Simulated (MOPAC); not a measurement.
# CH3F3GeO (SMILES C[O][Ge]([F])([F])[F]), step by step

Wanted: a structure relaxation (singlet CH3F3GeO, PM7), then a geometry optimisation (singlet CH3F3GeO, PM7), then a calculation of the kind “saddle” (singlet CH3F3GeO, PM7), then a saddle-point search (singlet CH3F3GeO, PM7), then vibrational wavenumbers (singlet CH3F3GeO, PM7), then the intrinsic reaction coordinate (singlet CH3F3GeO, PM7) of CH3F3GeO. 

Program for the calculation: MOPAC 23.2.5.

7 further runs of the same task are left out: 1 that didn't finish, 6 set aside as unsound or not needed.

### 1 The system as given

CH3F3GeO: 9 atoms, total charge 0, spin state singlet. SMILES: `C[O][Ge]([F])([F])[F]`. Geometry: a rough force-field guess. The run starts from this shape.

Bond lengths: C1–O2 1.407 Å, O2–Ge3 1.827 Å, Ge3–F4 1.670 Å, Ge3–F5 1.773 Å, Ge3–F6 1.761 Å, C1–H7 1.060 Å, C1–H8 1.104 Å, C1–H9 1.186 Å. Some angles: C1–O2–Ge3 110.1°, O2–Ge3–F4 109.4°, O2–Ge3–F5 107.7°, O2–Ge3–F6 109.2°, F4–Ge3–F5 108.5°, F4–Ge3–F6 112.9°, F5–Ge3–F6 109.0°, O2–C1–H7 111.1°, O2–C1–H8 107.9°, O2–C1–H9 108.7°.

### 2 A structure relaxation at PM7 (run 1)

run.mop reads:

```
CYCLES=200 GNORM=0.2 PM7 AUX(PRECISION=6) T=10M THREADS=1
CH3F3GeO

C      0.227900 +1    -1.135300 +1     0.778700 +1
O      0.987700 +1    -0.294900 +1    -0.054900 +1
Ge    -0.075000 +1     1.005900 +1    -0.772700 +1
F     -1.258400 +1     0.298800 +1    -1.715500 +1
F      0.941800 +1     2.019600 +1    -1.812500 +1
F     -0.734800 +1     1.997500 +1     0.525000 +1
H      0.831900 +1    -1.891200 +1     1.211400 +1
H     -0.589800 +1    -1.563800 +1     0.173100 +1
H     -0.242800 +1    -0.483000 +1     1.650300 +1
```

On the command line:

```console
$ mopac run.mop
```

run.out:

```text
MOPAC v23.2.5
PM7 CALCULATION RESULTS
[...]
 *  GNORM      - EXIT WHEN GRADIENT NORM DROPS BELOW 0.200
[...]
           Empirical Formula: C H3 O Ge F3  =     9 atoms
      MOLECULAR POINT GROUP   :   C1
[...]
 CYCLE:     1 TIME:   0.004 TIME LEFT: 10.00M  GRAD.:   183.440 HEAT: -194.5861
[...]
 CYCLE:    26 TIME:   0.004 TIME LEFT: 10.00M  GRAD.:     0.190 HEAT: -266.3088
[...]
     SCF FIELD WAS ACHIEVED
[...]
          FINAL HEAT OF FORMATION =       -266.30882 KCAL/MOL =   -1114.23610 KJ/MOL
          COSMO AREA              =        115.33 SQUARE ANGSTROMS
          COSMO VOLUME            =        103.52 CUBIC ANGSTROMS
          GRADIENT NORM           =          0.18952          =       0.06317 PER ATOM
          IONIZATION POTENTIAL    =         10.489456 EV
          HOMO LUMO ENERGIES (EV) =        -10.489 -0.565
          NO. OF FILLED LEVELS    =         19
          MOLECULAR WEIGHT        =        160.6193         POINT GROUP:  Cs
[...]
              NET ATOMIC CHARGES AND DIPOLE CONTRIBUTIONS
  ATOM NO.   TYPE          CHARGE      No. of ELECS.   s-Pop       p-Pop
    1          C          -0.092758        4.0928     1.06981     3.02295
    2          O          -0.558908        6.5589     1.76157     4.79734
    3         Ge           1.433825        2.5662     1.03872     1.52746
    4          F          -0.390417        7.3904     1.91757     5.47284
    5          F          -0.356292        7.3563     1.91727     5.43903
    6          F          -0.389644        7.3896     1.91763     5.47201
    7          H           0.127342        0.8727     0.87266
    8          H           0.113237        0.8868     0.88676
    9          H           0.113615        0.8864     0.88638
 DIPOLE           X         Y         Z       TOTAL
 POINT-CHG.    -0.706    -1.550     1.338     2.166
 HYBRID        -0.012     0.325    -0.243     0.406
 SUM           -0.718    -1.225     1.095     1.793
[...]
 * JOB ENDED NORMALLY *
[...]
```

It took 0.1 s on 1 thread of Arm Neoverse N1, shared host.

Steps, from the record of the run:

```csv
step,energy from the first frame kept (eV),largest force (eV/Å)
0,0.0000,3.9584
2,-2.6585,1.9668
4,-2.9593,2.2450
6,-3.0282,0.8399
8,-3.0528,0.2513
10,-3.0685,0.1786
12,-3.0820,0.1740
14,-3.0955,0.1830
16,-3.1051,0.1411
18,-3.1082,0.0660
20,-3.1096,0.0412
22,-3.1100,0.0219
24,-3.1102,0.0080
25,-3.1102,0.0038
```

After the run. Bond lengths: C1–O2 1.386 Å, O2–Ge3 1.676 Å, Ge3–F4 1.385 Å, Ge3–F5 1.391 Å, Ge3–F6 1.385 Å, C1–H7 1.102 Å, C1–H8 1.098 Å, C1–H9 1.098 Å. Some angles: C1–O2–Ge3 127.1°, O2–Ge3–F4 108.9°, O2–Ge3–F5 103.9°, O2–Ge3–F6 109.0°, F4–Ge3–F5 111.9°, F4–Ge3–F6 111.0°, F5–Ge3–F6 111.9°, O2–C1–H7 104.5°, O2–C1–H8 110.7°, O2–C1–H9 110.3°.

### 3 Base: a geometry optimisation at PM7 (run 2)

mol.mop reads:

```
PM7 GNORM=0.2 CYCLES=200 AUX(PRECISION=9) THREADS=1
optimise of CH3F3GeO

C 0.227900 1 -1.135300 1 0.778700 1
O 0.987700 1 -0.294900 1 -0.054900 1
Ge -0.075000 1 1.005900 1 -0.772700 1
F -1.258400 1 0.298800 1 -1.715500 1
F 0.941800 1 2.019600 1 -1.812500 1
F -0.734800 1 1.997500 1 0.525000 1
H 2.017313 1 -0.517010 1 -0.137636 1
H -0.589800 1 -1.563800 1 0.173100 1
H -0.242800 1 -0.483000 1 1.650300 1
```

On the command line:

```console
$ mopac mol.mop
```

mol.out:

```text
MOPAC v23.2.5
PM7 CALCULATION RESULTS
[...]
 *  GNORM      - EXIT WHEN GRADIENT NORM DROPS BELOW 0.200
[...]
           Empirical Formula: C H3 O Ge F3  =     9 atoms
      MOLECULAR POINT GROUP   :   C1
[...]
 CYCLE:     1 TIME:   0.008 TIME LEFT:  2.00D  GRAD.:   179.177 HEAT: -130.4091
[...]
 CYCLE:    79 TIME:   0.000 TIME LEFT:  2.00D  GRAD.:     0.145 HEAT: -216.9470
[...]
     SCF FIELD WAS ACHIEVED
[...]
          FINAL HEAT OF FORMATION =       -216.94702 KCAL/MOL =    -907.70633 KJ/MOL
          COSMO AREA              =        117.17 SQUARE ANGSTROMS
          COSMO VOLUME            =        106.74 CUBIC ANGSTROMS
          GRADIENT NORM           =          0.14529          =       0.04843 PER ATOM
          IONIZATION POTENTIAL    =          7.642094 EV
          HOMO LUMO ENERGIES (EV) =         -7.642 -1.094
          NO. OF FILLED LEVELS    =         19
          MOLECULAR WEIGHT        =        160.6193         POINT GROUP:  C1
[...]
              NET ATOMIC CHARGES AND DIPOLE CONTRIBUTIONS
  ATOM NO.   TYPE          CHARGE      No. of ELECS.   s-Pop       p-Pop
    1          C          -0.236242        4.2362     1.16590     3.07034
    2          O           0.037170        5.9628     1.89359     4.06924
    3         Ge           0.944000        3.0560     0.98066     2.07534
    4          F          -0.416462        7.4165     1.91346     5.50300
    5          F          -0.433266        7.4333     1.91375     5.51952
    6          F          -0.446227        7.4462     1.91407     5.53216
    7          H           0.260006        0.7400     0.73999
    8          H           0.160674        0.8393     0.83933
    9          H           0.130348        0.8697     0.86965
 DIPOLE           X         Y         Z       TOTAL
 POINT-CHG.     2.975    -4.046     2.652     5.679
 HYBRID        -0.516     1.397    -0.189     1.501
 SUM            2.459    -2.648     2.463     4.373
[...]
 * JOB ENDED NORMALLY *
[...]
```

It took 0.26 s on 1 thread of Arm Neoverse N1, shared host.

Steps, from the record of the run:

```csv
step,energy from the first frame kept (eV),largest force (eV/Å)
0,0.0000,3.3094
4,-2.9544,1.3144
8,-3.1335,0.4121
12,-3.4371,0.9818
16,-3.6398,0.3282
20,-3.7023,0.2027
24,-3.7234,0.1581
28,-3.7351,0.0747
32,-3.7390,0.0434
36,-3.7408,0.0457
40,-3.7421,0.0166
44,-3.7423,0.0103
48,-3.7430,0.0483
52,-3.7459,0.0794
56,-3.7494,0.1450
60,-3.7513,0.0983
64,-3.7519,0.0165
68,-3.7522,0.0824
72,-3.7524,0.0347
76,-3.7526,0.0179
78,-3.7526,0.0035
```

After the run. Bond lengths: C1–O2 1.310 Å, O2–Ge3 1.980 Å, Ge3–F4 1.384 Å, Ge3–F5 1.387 Å, Ge3–F6 1.392 Å, O2–H7 1.070 Å, C1–H8 1.075 Å, C1–H9 1.067 Å. Some angles: C1–O2–Ge3 119.2°, O2–Ge3–F4 98.4°, O2–Ge3–F5 110.5°, O2–Ge3–F6 96.4°, F4–Ge3–F5 116.4°, F4–Ge3–F6 115.9°, F5–Ge3–F6 115.4°, C1–O2–H7 111.5°, Ge3–O2–H7 98.4°, O2–C1–H8 115.9°.

### 4 A calculation of the kind “saddle” at PM7 (run 3)

ch3f3geo.mop reads:

```
PM7 XYZ SADDLE THREADS=1 AUX(PRECISION=6)
CH3F3GeO, PM7

C      0.267658    -1.141676     0.785878
O      0.758166    -0.165488    -0.066932
Ge    -0.110894     1.069435    -0.794498
F     -1.106044     0.514300    -1.581221
F      0.838033     1.742436    -1.556290
F     -0.651481     1.880123     0.189089
H      1.136214    -1.785960     0.996894
H     -0.524910    -1.722145     0.295612
H     -0.102817    -0.685355     1.713483

C      0.244702    -1.008427     0.937011
O      0.709030    -0.501902    -0.178866
Ge    -0.121621     1.137458    -0.915225
F     -1.014537     0.537502    -1.785558
F      0.841324     1.956709    -1.486732
F     -0.657126     1.593833     0.285295
H      1.705664    -0.131126    -0.057015
H     -0.818017    -1.167732     0.973209
H      0.785236    -1.005393     1.857030
```

On the command line:

```console
$ mopac ch3f3geo.mop
```

ch3f3geo.out:

```text
MOPAC v23.2.5
PM7 CALCULATION RESULTS
[...]
           Empirical Formula: C H3 O Ge F3  =     9 atoms
      MOLECULAR POINT GROUP   :   Cs
[...]
 GRADIENT NORM       0.159006
[...]
 GRADIENT NORM       2.816692
[...]
 GRADIENT NORM      20.870784
[...]
     SCF FIELD WAS ACHIEVED
[...]
          FINAL HEAT OF FORMATION =       -198.05339 KCAL/MOL =    -828.65540 KJ/MOL
          COSMO AREA              =        116.52 SQUARE ANGSTROMS
          COSMO VOLUME            =        104.93 CUBIC ANGSTROMS
          GRADIENT NORM           =          8.83670          =       2.94557 PER ATOM
          IONIZATION POTENTIAL    =          7.902195 EV
          HOMO LUMO ENERGIES (EV) =         -7.902 -0.710
          NO. OF FILLED LEVELS    =         19
          MOLECULAR WEIGHT        =        160.6193         POINT GROUP:  C1
[...]
                             CARTESIAN COORDINATES
   1    C        0.408502769    -0.971937000     0.901443323
   2    O        0.626181313    -0.269504145    -0.272640108
   3   Ge       -0.142531978     1.224228975    -0.823714994
   4    F       -1.065863497     0.812591363    -1.774430616
   5    F        0.885048606     1.990818250    -1.372367781
   6    F       -0.711012500     1.785079428     0.307820476
   7    H        1.656184611    -0.766242736     0.061765213
   8    H       -0.496345430    -1.566939720     0.903372300
   9    H        0.623762117    -0.495535586     1.837296161
           Empirical Formula: C H3 O Ge F3  =     9 atoms
      MOLECULAR POINT GROUP   :   C1
[...]
              NET ATOMIC CHARGES AND DIPOLE CONTRIBUTIONS
  ATOM NO.   TYPE          CHARGE      No. of ELECS.   s-Pop       p-Pop
    1          C          -0.306674        4.3067     1.17015     3.13653
    2          O          -0.399631        6.3996     1.83053     4.56910
    3         Ge           1.263333        2.7367     1.05059     1.68608
    4          F          -0.387742        7.3877     1.91624     5.47150
    5          F          -0.401894        7.4019     1.91650     5.48539
    6          F          -0.404938        7.4049     1.91482     5.49011
    7          H           0.409643        0.5904     0.59036
    8          H           0.123427        0.8766     0.87657
    9          H           0.104476        0.8955     0.89552
 DIPOLE           X         Y         Z       TOTAL
 POINT-CHG.     2.268    -2.136     1.131     3.315
 HYBRID        -0.765     1.128    -0.170     1.373
 SUM            1.504    -1.008     0.961     2.050
[...]
 * JOB ENDED NORMALLY *
[...]
```

Run time: 2.8 s. Hardware: 1 thread of Arm Neoverse N1, shared host.

### 5 Base: a transition-state search at PM7 (run 4)

job.mop reads:

```
PM7 GNORM=0.1 TS CYCLES=150 AUX(PRECISION=9) THREADS=1
CH3F3GeO ts

C      0.408503 1    -0.971937 1     0.901443 1
O      0.626181 1    -0.269504 1    -0.272640 1
Ge    -0.142532 1     1.224229 1    -0.823715 1
F     -1.065863 1     0.812591 1    -1.774431 1
F      0.885049 1     1.990818 1    -1.372368 1
F     -0.711013 1     1.785079 1     0.307820 1
H      1.656185 1    -0.766243 1     0.061765 1
H     -0.496345 1    -1.566940 1     0.903372 1
H      0.623762 1    -0.495536 1     1.837296 1
```

On the command line:

```console
$ mopac job.mop
```

job.out:

```text
MOPAC v23.2.5
PM7 CALCULATION RESULTS
[...]
 *  GNORM      - EXIT WHEN GRADIENT NORM DROPS BELOW 0.100
[...]
           Empirical Formula: C H3 O Ge F3  =     9 atoms
      MOLECULAR POINT GROUP   :   C1
[...]
 CYCLE:     1 TIME:   0.066 TIME LEFT:  2.00D  GRAD.:    20.497 HEAT: -198.0346
[...]
 CYCLE:    36 TIME:   0.004 TIME LEFT:  2.00D  GRAD.:     0.085 HEAT: -198.1868
[...]
     SCF FIELD WAS ACHIEVED
[...]
          FINAL HEAT OF FORMATION =       -198.18679 KCAL/MOL =    -829.21353 KJ/MOL
          COSMO AREA              =        117.08 SQUARE ANGSTROMS
          COSMO VOLUME            =        105.48 CUBIC ANGSTROMS
          GRADIENT NORM           =          0.08502          =       0.02834 PER ATOM
          IONIZATION POTENTIAL    =          7.699357 EV
          HOMO LUMO ENERGIES (EV) =         -7.699 -0.878
          NO. OF FILLED LEVELS    =         19
          MOLECULAR WEIGHT        =        160.6193         POINT GROUP:  C1
[...]
              NET ATOMIC CHARGES AND DIPOLE CONTRIBUTIONS
  ATOM NO.   TYPE          CHARGE      No. of ELECS.   s-Pop       p-Pop
    1          C          -0.323229        4.3232     1.18159     3.14164
    2          O          -0.391215        6.3912     1.81577     4.57545
    3         Ge           1.255747        2.7443     1.04431     1.69994
    4          F          -0.386082        7.3861     1.91589     5.47019
    5          F          -0.404286        7.4043     1.91598     5.48830
    6          F          -0.396438        7.3964     1.91493     5.48151
    7          H           0.422493        0.5775     0.57751
    8          H           0.115598        0.8844     0.88440
    9          H           0.107411        0.8926     0.89259
 DIPOLE           X         Y         Z       TOTAL
 POINT-CHG.     2.139    -2.291     0.436     3.164
 HYBRID        -0.764     1.175    -0.105     1.406
 SUM            1.375    -1.115     0.331     1.801
[...]
 * JOB ENDED NORMALLY *
[...]
```

Run time: 0.24 s. Hardware: 1 thread of Arm Neoverse N1, shared host.

The path in brief:

```csv
step,energy from the first frame kept (eV),largest force (eV/Å)
0,0.0000,0.6231
2,-0.0028,0.2308
4,-0.0056,0.1270
6,-0.0062,0.0617
8,-0.0064,0.0536
10,-0.0065,0.0450
12,-0.0066,0.0232
14,-0.0065,0.0340
16,-0.0065,0.0281
18,-0.0066,0.0220
20,-0.0066,0.0285
22,-0.0061,0.1381
24,-0.0063,0.0606
26,-0.0063,0.0905
28,-0.0064,0.0150
30,-0.0065,0.0047
32,-0.0065,0.0412
34,-0.0066,0.0042
36,-0.0066,0.0021
```

After the run. Bond lengths: C1–O2 1.391 Å, O2–Ge3 1.788 Å, Ge3–F4 1.386 Å, Ge3–F5 1.390 Å, Ge3–F6 1.387 Å, O2–H7 1.135 Å, C1–H8 1.069 Å, C1–H9 1.069 Å. Some angles: C1–O2–Ge3 129.1°, O2–Ge3–F4 107.0°, O2–Ge3–F5 104.1°, O2–Ge3–F6 105.1°, F4–Ge3–F5 112.2°, F4–Ge3–F6 113.5°, F5–Ge3–F6 114.0°, C1–O2–H7 76.6°, Ge3–O2–H7 141.5°, O2–C1–H8 114.4°.

### 6 Base: vibrational wavenumbers at PM7 (run 5)

ch3f3geo.mop reads:

```
PM7 FORCE AUX(PRECISION=6) T=10M THREADS=1
CH3F3GeO

C      0.515386 1    -0.915893 1     0.975993 1
O      0.520835 1    -0.345796 1    -0.293148 1
Ge    -0.166759 1     1.213880 1    -0.832935 1
F     -1.024578 1     0.935179 1    -1.884675 1
F      0.940061 1     1.948709 1    -1.240185 1
F     -0.808759 1     1.731048 1     0.282318 1
H      1.498091 1    -0.921331 1    -0.259152 1
H     -0.356575 1    -1.492431 1     1.198015 1
H      0.904726 1    -0.331463 1     1.781643 1
```

On the command line:

```console
$ mopac ch3f3geo.mop
```

ch3f3geo.out:

```text
MOPAC v23.2.5
PM7 CALCULATION RESULTS
[...]
           Empirical Formula: C H3 O Ge F3  =     9 atoms
      MOLECULAR POINT GROUP   :   C1
[...]
 DIPOLE           X         Y         Z       TOTAL
 POINT-CHG.    -1.328    -2.726     0.904     3.164
 HYBRID         0.574     1.274    -0.150     1.406
 SUM           -0.753    -1.452     0.754     1.801
          GRADIENT NORM =   0.11711
[...]
         ENERGY IS NOT MEANINGFULL. ZERO POINT ENERGY PRINTED
[...]
 FREQUENCY         -1343.25         O 2 -- H 7         -54.7% (-94.2%)     25.5%
[...]
 FREQUENCY            34.77         C 1 -- O 2         +20.6% (999.0%)      0.0%
[...]
 FREQUENCY          1356.07         C 1 -- H 8         +43.4% ( 62.9%)      1.2%
[...]
 FREQUENCY          2471.92         O 2 -- H 7         +49.7% ( 97.3%)     88.8%
[...]
 FREQUENCY          2701.89         C 1 -- H 9         +61.4% ( 81.4%)     98.7%
[...]
 FREQUENCY          2741.32         C 1 -- H 8         +62.1% ( 78.0%)     98.4%
[...]
           FORCE CONSTANT IN CARTESIAN COORDINATES (Millidynes/A)
    ATOM   CHEMICAL       X               Y               Z
   NUMBER   SYMBOL  FORCE CONSTANT  FORCE CONSTANT  FORCE CONSTANT
      1       C        7.174979        2.549218        5.650978
      2       O        5.518037        1.956263        1.183122
      3      Ge        4.529680        3.834197        5.264842
      4       F        1.526898        0.296652        2.487645
      5       F        1.071699        0.275745        2.897541
      6       F        1.461600        2.513226        0.286536
      7       H       -0.733498        2.385764        0.998644
      8       H        1.401287        0.326205        3.473020
      9       H        1.534111        1.217355        2.400047
[...]
 * JOB ENDED NORMALLY *
[...]
```

Run time: 0.22 s. Hardware: 1 thread of Arm Neoverse N1, shared host.

### 7 Base: a reaction path at PM7 (path step 0.2 angstrom) (run 6)

run.mop reads:

```
PM7 X-PRIORITY=0.2 IRC=1* CYCLES=60 THREADS=1 AUX(PRECISION=6)
CH3F3GeO irc

C 0.515386 1 -0.915893 1 0.975993 1
O 0.520835 1 -0.345796 1 -0.293148 1
Ge -0.166759 1 1.213880 1 -0.832935 1
F -1.024578 1 0.935179 1 -1.884675 1
F 0.940061 1 1.948709 1 -1.240185 1
F -0.808759 1 1.731048 1 0.282318 1
H 1.498091 1 -0.921331 1 -0.259152 1
H -0.356575 1 -1.492431 1 1.198015 1
H 0.904726 1 -0.331463 1 1.781643 1
```

On the command line:

```console
$ mopac run.mop
```

run.out:

```text
MOPAC v23.2.5
PM7 CALCULATION RESULTS
[...]
          CARTESIAN COORDINATES
    NO.       ATOM           X           Y           Z
     1         C          0.5154     -0.9159      0.9760
     2         O          0.5208     -0.3458     -0.2931
     3        Ge         -0.1668      1.2139     -0.8329
     4         F         -1.0246      0.9352     -1.8847
     5         F          0.9401      1.9487     -1.2402
     6         F         -0.8088      1.7310      0.2823
     7         H          1.4981     -0.9213     -0.2592
     8         H         -0.3566     -1.4924      1.1980
     9         H          0.9047     -0.3315      1.7816
           Empirical Formula: C H3 O Ge F3  =     9 atoms
      MOLECULAR POINT GROUP   :   C1
[...]
 DIPOLE           X         Y         Z       TOTAL
 POINT-CHG.    -1.329    -2.727     0.904     3.165
 HYBRID         0.574     1.274    -0.150     1.406
 SUM           -0.754    -1.452     0.754     1.802
          GRADIENT NORM =   0.15041
[...]
     POINT   POTENTIAL  +  ENERGY LOST   =   TOTAL      ERROR    REF%   MOVEMENT
       1    -198.18679      0.00000       -198.18679   0.00000     1   %  0.0000
[...]
     POINT   POTENTIAL  +  ENERGY LOST   =   TOTAL      ERROR    REF%   MOVEMENT
       1    -198.18679      0.00000       -198.18679   0.00000     1   %  0.0000
[...]
 * JOB ENDED NORMALLY *
[...]
```

Run time: 8.7 s. Hardware: 1 thread of Arm Neoverse N1, shared host.

Step by step:

```csv
step,energy from the first frame kept (eV)
0,0.0000
2,0.0017
4,0.0036
6,0.0064
8,0.0199
10,0.0413
12,0.0872
14,0.1729
16,0.2977
18,0.4512
20,0.6251
22,0.8104
24,0.3410
26,-0.8094
28,-1.7076
30,-2.0692
32,-2.1291
34,-2.1371
36,-2.1394
38,-2.1404
```

### 8 Results

```
                                quantity                   value
               run 1, PM7: dipole moment                  1.79 D
                 run 1, PM7: HOMO energy               -10.49 eV
                 run 1, PM7: LUMO energy                -0.56 eV
               run 1, PM7: HOMO–LUMO gap                 9.92 eV
           run 1, PM7: heat of formation         -266.3 kcal/mol
              base, run 2: dipole moment                  4.37 D
                base, run 2: HOMO energy                -7.64 eV
                base, run 2: LUMO energy                -1.09 eV
              base, run 2: HOMO–LUMO gap                 6.55 eV
          base, run 2: heat of formation         -216.9 kcal/mol
               run 3, PM7: dipole moment                  2.05 D
                 run 3, PM7: HOMO energy                -7.90 eV
                 run 3, PM7: LUMO energy                -0.71 eV
               run 3, PM7: HOMO–LUMO gap                 7.19 eV
           run 3, PM7: heat of formation         -198.1 kcal/mol
              base, run 4: dipole moment                  1.80 D
                base, run 4: HOMO energy                -7.70 eV
                base, run 4: LUMO energy                -0.88 eV
              base, run 4: HOMO–LUMO gap                 6.82 eV
          base, run 4: heat of formation         -198.2 kcal/mol
          base, run 5: heat of formation         -198.2 kcal/mol
 base, run 5: lowest harmonic wavenumber  1343i cm⁻¹ (imaginary)
base, run 5: highest harmonic wavenumber               2741 cm⁻¹
          base, run 6: heat of formation         -198.2 kcal/mol
```

What this shows: The optimisation (run 1, PM7) took 25 steps and changed the energy by -3.110 eV. The optimisation (base, run 2) took 78 steps and changed the energy by -3.753 eV. 1 mode is imaginary (lowest 1343i cm⁻¹): a first-order saddle point.
